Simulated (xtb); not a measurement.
# SiNHClF2 (SMILES [NH][Si](F)(F)Cl) at GFN1-xTB

Wanted: energy and gradient of SiNHClF2. 

The results are computed with xtb 6.7.1.

4 further runs of the same task are left out: 1 that didn't finish, 3 set aside as unsound or not needed.

### Step 1. Starting point

The species is SiNHClF2 (6 atoms), meant as a doublet with charge 0. SMILES: `[NH][Si](F)(F)Cl`. Geometry: relaxed at PBE0-D4/def2-TZVP. This is one conformer, not always the lowest.

Bond lengths: N1–Si2 1.722 Å, Si2–F3 1.578 Å, Si2–F4 1.571 Å, Si2–Cl5 2.018 Å, N1–H6 1.021 Å. Angles: N1–Si2–F3 113.2°, N1–Si2–F4 109.0°, N1–Si2–Cl5 108.9°, F3–Si2–F4 106.6°, F3–Si2–Cl5 109.8°, F4–Si2–Cl5 109.2°, Si2–N1–H6 114.3°.

### Step 2. Energy and forces at GFN1-xTB

xcontrol reads:

```
$chrg 0
$spin 1
$end
```

mol.xyz reads:

```xyz
6

N      0.109700     0.566300     1.248600
Si     0.180200    -0.228500    -0.277000
F     -0.800000    -1.460700    -0.382700
F      1.631800    -0.788700    -0.495900
Cl    -0.242400     1.107700    -1.728900
H     -0.837300     0.739800     1.589700
```

Started as:

```bash
$ xtb mol.xyz --gfn 1 --input xcontrol --grad --json > mol.out 2> xtb.err
```

What it wrote:

```text
* xtb version 6.7.1
[...]
          :  # basis functions                  34          :
[...]
          :  # electrons                        31          :
[...]
          :  Hamiltonian                  GFN1-xTB          :
[...]
          :  net charge                          0          :
          :  unpaired electrons                  1          :
[...]
   *** convergence criteria satisfied after 10 iterations ***
[...]
         ::                     SUMMARY                     ::
         :::::::::::::::::::::::::::::::::::::::::::::::::::::
         :: total energy             -20.280640761671 Eh    ::
         :: gradient norm              0.023273688323 Eh/a0 ::
         :: HOMO-LUMO gap              7.594535824491 eV    ::
         ::.................................................::
         :: SCC energy               -20.353999243782 Eh    ::
         :: -> electrostatic           0.035705034182 Eh    ::
         :: repulsion energy           0.075252992202 Eh    ::
         :: dispersion energy         -0.001894510092 Eh    ::
         :: halogen bond corr.         0.000000000000 Eh    ::
         :: add. restraining           0.000000000000 Eh    ::
         :: total charge               0.000000000000 e     ::
         :::::::::::::::::::::::::::::::::::::::::::::::::::::
[...]
        16        1.0002           -0.4224816             -11.4963 (HOMO)
        17                         -0.1433875              -3.9018 (LUMO)
[...]
     #   Z sym  total        # sym  WBO       # sym  WBO       # sym  WBO
 ---------------------------------------------------------------------------
     1   7      2.413 --     2      1.304     6      0.917     5      0.129
     2  14      5.170 --     5      1.356     1      1.304     4      1.251
                             3      1.222
     3   9      1.318 --     2      1.222
     4   9      1.333 --     2      1.251
     5  17      1.544 --     2      1.356     1      0.129
     6   1      0.961 --     1      0.917
 ---------------------------------------------------------------------------
[...]
          | TOTAL ENERGY              -20.280640761671 Eh   |
          | GRADIENT NORM               0.023273688323 Eh/α |
          | HOMO-LUMO GAP               7.594535824491 eV   |
           -------------------------------------------------
[...]
```

Standard error:

```text
normal termination of xtb
```

Wall time 0.022 s (1 thread of Arm Neoverse V2, shared host).

### Step 3. Results

Level: GFN1-xTB.

| quantity | value |
| --- | --- |
| total energy | -20.28064 Eh |
| dipole moment | 2.21 D |
| HOMO energy (partly filled) | -11.50 eV |
| LUMO energy | -3.90 eV |
| dispersion energy | -4.97 kJ/mol |
| largest force on an atom | 0.716 eV/Å |

What this shows: The largest force is 0.72 eV/Å: the shape isn't a stationary point for this species at this level.
